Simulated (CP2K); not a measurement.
# CH4ClGe (SMILES [CH2][GeH2][Cl]) at AM1

Aim: the energy change on altering one bond length of CH4ClGe at AM1, from 2 runs. 

The calculation is run with CP2K 2026.2.

1 further run of the same task is left out (it didn't finish).

### Step 1. The structure to begin with

The species is CH4ClGe (7 atoms), meant as a doublet with charge 0. SMILES: `[CH2][GeH2][Cl]`. Geometry: a GFN2-xTB relaxation, a rough one for these elements and not checked as a minimum. This is one conformer, not always the lowest.

Bond lengths: C1–Ge2 1.908 Å, Ge2–Cl3 2.118 Å, C1–H4 1.077 Å, C1–H5 1.076 Å, Ge2–H6 1.505 Å, Ge2–H7 1.505 Å. Angles: C1–Ge2–Cl3 108.2°, C1–Ge2–H6 112.2°, C1–Ge2–H7 112.2°, Cl3–Ge2–H6 107.0°, Cl3–Ge2–H7 106.6°, Ge2–C1–H4 122.1°, Ge2–C1–H5 122.3°, H6–Ge2–H7 110.2°, H4–C1–H5 115.3°.

### Step 2. Energy and gradient at AM1

Input file mol.inp:

```
&GLOBAL
    PROJECT_NAME mol
    RUN_TYPE ENERGY_FORCE
    PRINT_LEVEL MEDIUM
&END GLOBAL
&FORCE_EVAL
    METHOD QUICKSTEP
    &DFT
        CHARGE 0
        MULTIPLICITY 2
        UKS T
        &QS
            METHOD AM1
            EPS_DEFAULT 1.0E-10
            &SE
                &COULOMB
                    CUTOFF [angstrom] 50
                    RC_RANGE [angstrom] 0
                &END COULOMB
                &EXCHANGE
                    CUTOFF [angstrom] 50
                    RC_RANGE [angstrom] 0
                &END EXCHANGE
            &END SE
        &END QS
        &POISSON
            PERIODIC NONE
            POISSON_SOLVER ANALYTIC
        &END POISSON
        &SCF
            SCF_GUESS ATOMIC
            EPS_SCF 1.0E-07
            MAX_SCF 100
            ADDED_MOS 8
            &DIAGONALIZATION
                ALGORITHM STANDARD
            &END DIAGONALIZATION
            &MIXING
                METHOD DIRECT_P_MIXING
                ALPHA 0.4
            &END MIXING
        &END SCF
        &PRINT
            &MOMENTS
                PERIODIC F
                REFERENCE COM
                MAX_MOMENT 1
            &END MOMENTS
            &MO ON
                ENERGIES T
                OCCUPATION_NUMBERS T
                NDIGITS 6
                &EACH
                    QS_SCF 0
                &END EACH
                ADD_LAST NUMERIC
            &END MO
            &HIRSHFELD OFF
            &END HIRSHFELD
        &END PRINT
    &END DFT
    &SUBSYS
        &CELL
            ABC [angstrom] 19.8 18.7 19.4
            PERIODIC NONE
        &END CELL
        &COORD
            UNIT bohr
            C     -1.9353819    -0.1173142    -1.1366703
            Ge     1.0301464    -0.1717194     0.9123220
            Cl     3.6855518     2.3778235    -0.6602325
            H     -2.0937032    -1.2199883    -2.8389356
            H     -3.4746016     1.1632965    -0.7842363
            H      0.5139110     0.6974790     3.5696738
            H      2.2740775    -2.7295582     0.9380978
        &END COORD
        &TOPOLOGY
            &CENTER_COORDINATES
            &END CENTER_COORDINATES
        &END TOPOLOGY
    &END SUBSYS
    &PRINT
        &FORCES ON
        &END FORCES
    &END PRINT
&END FORCE_EVAL
```

On the command line:

```sh
$ OMP_NUM_THREADS=1 cp2k.psmp -i mol.inp > mol.out 2>&1
```

The program printed:

```text
CP2K| version string:                                       CP2K version 2026.2
[...]
 GLOBAL| Method name                                                        CP2K
[...]
 GLOBAL| Run type                                                   ENERGY_FORCE
[...]
 *** WARNING in qs_environment.F:2191 :: More ADDED_MOs requested for beta ***
 *** spin than available.                                                  ***
 *** WARNING in qs_environment.F:2210 :: More added MOs requested than     ***
 *** available. The full set of unoccupied MOs will be used. Use           ***
 *** 'ADDED_MOS -1' to always use all available MOs and to get rid of this ***
[...]
                             - Atoms:                                          7
[...]
                             - Spherical basis functions:                     16
[...]
 Number of electrons:                                                         10
[...]
     1 P_Mix/Diag. 0.40E+00    0.0     0.36510829       -20.1799154598 -2.02E+01
[...]
    23 DIIS/Diag.  0.67E-07    0.0     0.00000007       -23.4659472138 -1.92E-13
  *** SCF run converged in    23 steps ***
  Core-core repulsion energy [eV]:                            753.02634220590289
  Core Hamiltonian energy [eV]:                             -1014.92379397877050
  Two-electron integral energy [eV]:                         -753.28689083784900
  Electronic energy [eV]:                                   -1391.56723939769495
  Total energy [eV]:                                         -638.54089719179206
  Atomic reference energy [eV]:                               638.89454301085436
  Heat of formation [kcal/mol]:                                 8.15526697217697
[...]
 SE_DIPOLE| Moment [Debye]          1.60193520       1.47807980      -0.88111176
 SE_DIPOLE| Derivative [a.u.]       0.00000000       0.00000000       0.00000000
 ENERGY| Total FORCE_EVAL ( QS ) energy [hartree]            -23.465947213777760
 FORCES| Atomic forces [hartree/bohr]
 FORCES|   Atom     x               y               z               |f|
 FORCES|      1  1.81585111E-03  2.10736354E-03 -1.98641250E-03   3.41820581E-03
 FORCES|      2 -1.31350911E-03 -1.19579591E-04 -1.12748005E-03   1.73517052E-03
 FORCES|      3  3.40783268E-03  4.75103712E-03 -3.75211114E-03   6.94723077E-03
 FORCES|      4  1.50594974E-03 -6.36776768E-03 -5.33483619E-03   8.44256045E-03
 FORCES|      5 -5.38098731E-03  5.26965001E-03  4.59794653E-03   8.82413440E-03
 FORCES|      6 -3.66887610E-03  4.52343261E-03  9.42696161E-03   1.10810514E-02
 FORCES|      7  3.63373899E-03 -1.01641360E-02 -1.82406827E-03   1.09471889E-02
 FORCES| Sum    -7.84095011E-16 -5.41233725E-16 -2.77555756E-17
 FORCES| Total atomic force                                       9.53157544E-16
[...]
```

Run time: 0.22 s. Hardware: 1 thread of Arm Neoverse V2, shared host.

### Step 3. The distorted shape

Input file gas.inp:

```
&GLOBAL
  PROJECT_NAME gas
  RUN_TYPE ENERGY_FORCE
  PRINT_LEVEL MEDIUM
&END
&FORCE_EVAL
  METHOD QS
  &DFT
    CHARGE 0
    MULTIPLICITY 2
    UKS T
    ! Quickstep
    &QS
      METHOD AM1
      EPS_DEFAULT 1.0E-10
      &SE
        &COULOMB
          CUTOFF [angstrom] 50
          RC_RANGE [angstrom] 0
        &END
        &EXCHANGE
          CUTOFF [angstrom] 50
          RC_RANGE [angstrom] 0
        &END
      &END
    &END
    ! cluster boundary conditions
    &POISSON
      PERIODIC NONE
      POISSON_SOLVER ANALYTIC
    &END
    ! self-consistent field
    &SCF
      SCF_GUESS ATOMIC
      EPS_SCF 1.0E-07
      MAX_SCF 100
      ADDED_MOS 8
      &DIAGONALIZATION
        ALGORITHM STANDARD
      &END
      &MIXING
        METHOD DIRECT_P_MIXING
        ALPHA 0.4
      &END
    &END
    &PRINT
      &MOMENTS
        PERIODIC F
        REFERENCE COM
        MAX_MOMENT 1
      &END
      &MO ON
        ENERGIES T
        OCCUPATION_NUMBERS T
        NDIGITS 6
        &EACH
          QS_SCF 0
        &END
        ADD_LAST NUMERIC
      &END
      &HIRSHFELD OFF
      &END
    &END
  &END
  ! structure
  &SUBSYS
    &CELL
      ABC [angstrom] 19.8 18.7 19.3
      PERIODIC NONE
    &END
    &COORD
      UNIT bohr
      C     -1.9869979    -0.0304057    -0.8709729
      Ge     0.9785304    -0.0848109     1.1780194
      Cl     3.6339358     2.4647320    -0.3945351
      H     -2.1453191    -1.1330798    -2.5732382
      H     -3.5262176     1.2502050    -0.5185390
      H      0.5139110     0.6974790     3.5696738
      H      2.2224615    -2.6426497     1.2037952
    &END
    &TOPOLOGY
      &CENTER_COORDINATES
      &END
    &END
  &END
  ! extra output
  &PRINT
    &FORCES ON
    &END
  &END
&END
```

On the command line:

```sh
$ OMP_NUM_THREADS=1 cp2k.psmp gas.inp > gas.out
```

The program printed:

```text
CP2K| version string:                                       CP2K version 2026.2
[...]
 GLOBAL| Method name                                                        CP2K
[...]
 GLOBAL| Run type                                                   ENERGY_FORCE
[...]
 *** WARNING in qs_environment.F:2191 :: More ADDED_MOs requested for beta ***
 *** spin than available.                                                  ***
 *** WARNING in qs_environment.F:2210 :: More added MOs requested than     ***
 *** available. The full set of unoccupied MOs will be used. Use           ***
 *** 'ADDED_MOS -1' to always use all available MOs and to get rid of this ***
[...]
                             - Atoms:                                          7
[...]
                             - Spherical basis functions:                     16
[...]
 Number of electrons:                                                         10
[...]
     1 P_Mix/Diag. 0.40E+00    0.0     0.36895170       -20.1462549311 -2.01E+01
[...]
    23 DIIS/Diag.  0.57E-07    0.0     0.00000007       -23.4561660595 -1.21E-13
  *** SCF run converged in    23 steps ***
  Core-core repulsion energy [eV]:                            757.91934425639465
  Core Hamiltonian energy [eV]:                             -1014.52252688523402
  Two-electron integral energy [eV]:                         -763.34311163756433
  Electronic energy [eV]:                                   -1396.19408270401618
  Total energy [eV]:                                         -638.27473844762142
  Atomic reference energy [eV]:                               638.89454301085436
  Heat of formation [kcal/mol]:                                14.29303390929621
[...]
 SE_DIPOLE| Moment [Debye]          1.61654814       1.49276630      -0.86780379
 SE_DIPOLE| Derivative [a.u.]       0.00000000       0.00000000       0.00000000
 ENERGY| Total FORCE_EVAL ( QS ) energy [hartree]            -23.456166059479422
 FORCES| Atomic forces [hartree/bohr]
 FORCES|   Atom     x               y               z               |f|
 FORCES|      1  2.48718165E-03  2.26380162E-03 -1.67692387E-03   3.75805056E-03
 FORCES|      2  7.22731320E-03 -1.60509843E-02 -4.67305292E-02   4.99360642E-02
 FORCES|      3  3.96237887E-03  5.22894617E-03 -4.30869549E-03   7.84902422E-03
 FORCES|      4  1.28814069E-03 -6.32806778E-03 -5.40273598E-03   8.41981617E-03
 FORCES|      5 -5.56771978E-03  5.20180449E-03  4.44752185E-03   8.82262569E-03
 FORCES|      6 -1.31017968E-02  1.97970419E-02  5.56556000E-02   6.05072372E-02
 FORCES|      7  3.70450213E-03 -1.01125422E-02 -1.98423730E-03   1.09509836E-02
 FORCES| Sum     5.41233725E-16 -3.95516953E-16 -1.11022302E-16
 FORCES| Total atomic force                                       6.79480357E-16
[...]
```

It took 0.22 s on 1 thread of Arm Neoverse V2, shared host.

### Step 4. Outcome

At AM1:

| quantity | value |
| --- | --- |
| first shape: total energy | -23.46595 Eh |
| first shape: dipole moment | 2.35 D |
| first shape: HOMO energy (highest over α and β) | -10.41 eV |
| first shape: LUMO energy (lowest over α and β) | -0.71 eV |
| first shape: heat of formation at this unrelaxed shape | 8.2 kcal/mol |
| first shape: largest force on an atom | 0.570 eV/Å |
| distorted shape: total energy | -23.45617 Eh |
| distorted shape: dipole moment | 2.37 D |
| distorted shape: HOMO energy (highest over α and β) | -10.42 eV |
| distorted shape: LUMO energy (lowest over α and β) | -0.67 eV |
| distorted shape: heat of formation at this unrelaxed shape | 14.3 kcal/mol |
| distorted shape: largest force on an atom | 3.111 eV/Å |
| energy change with the Ge2–H6 bond shortened from 1.505 to 1.354 Å | 0.266 eV |

**Reading.** With the Ge2–H6 bond shortened from 1.505 to 1.354 Å the energy rises by 0.27 eV (25.7 kJ/mol). The first shape isn't relaxed at this level, so the change isn't measured from a minimum. The largest force (first shape) is 0.57 eV/Å: the shape isn't a stationary point for this species at this level.
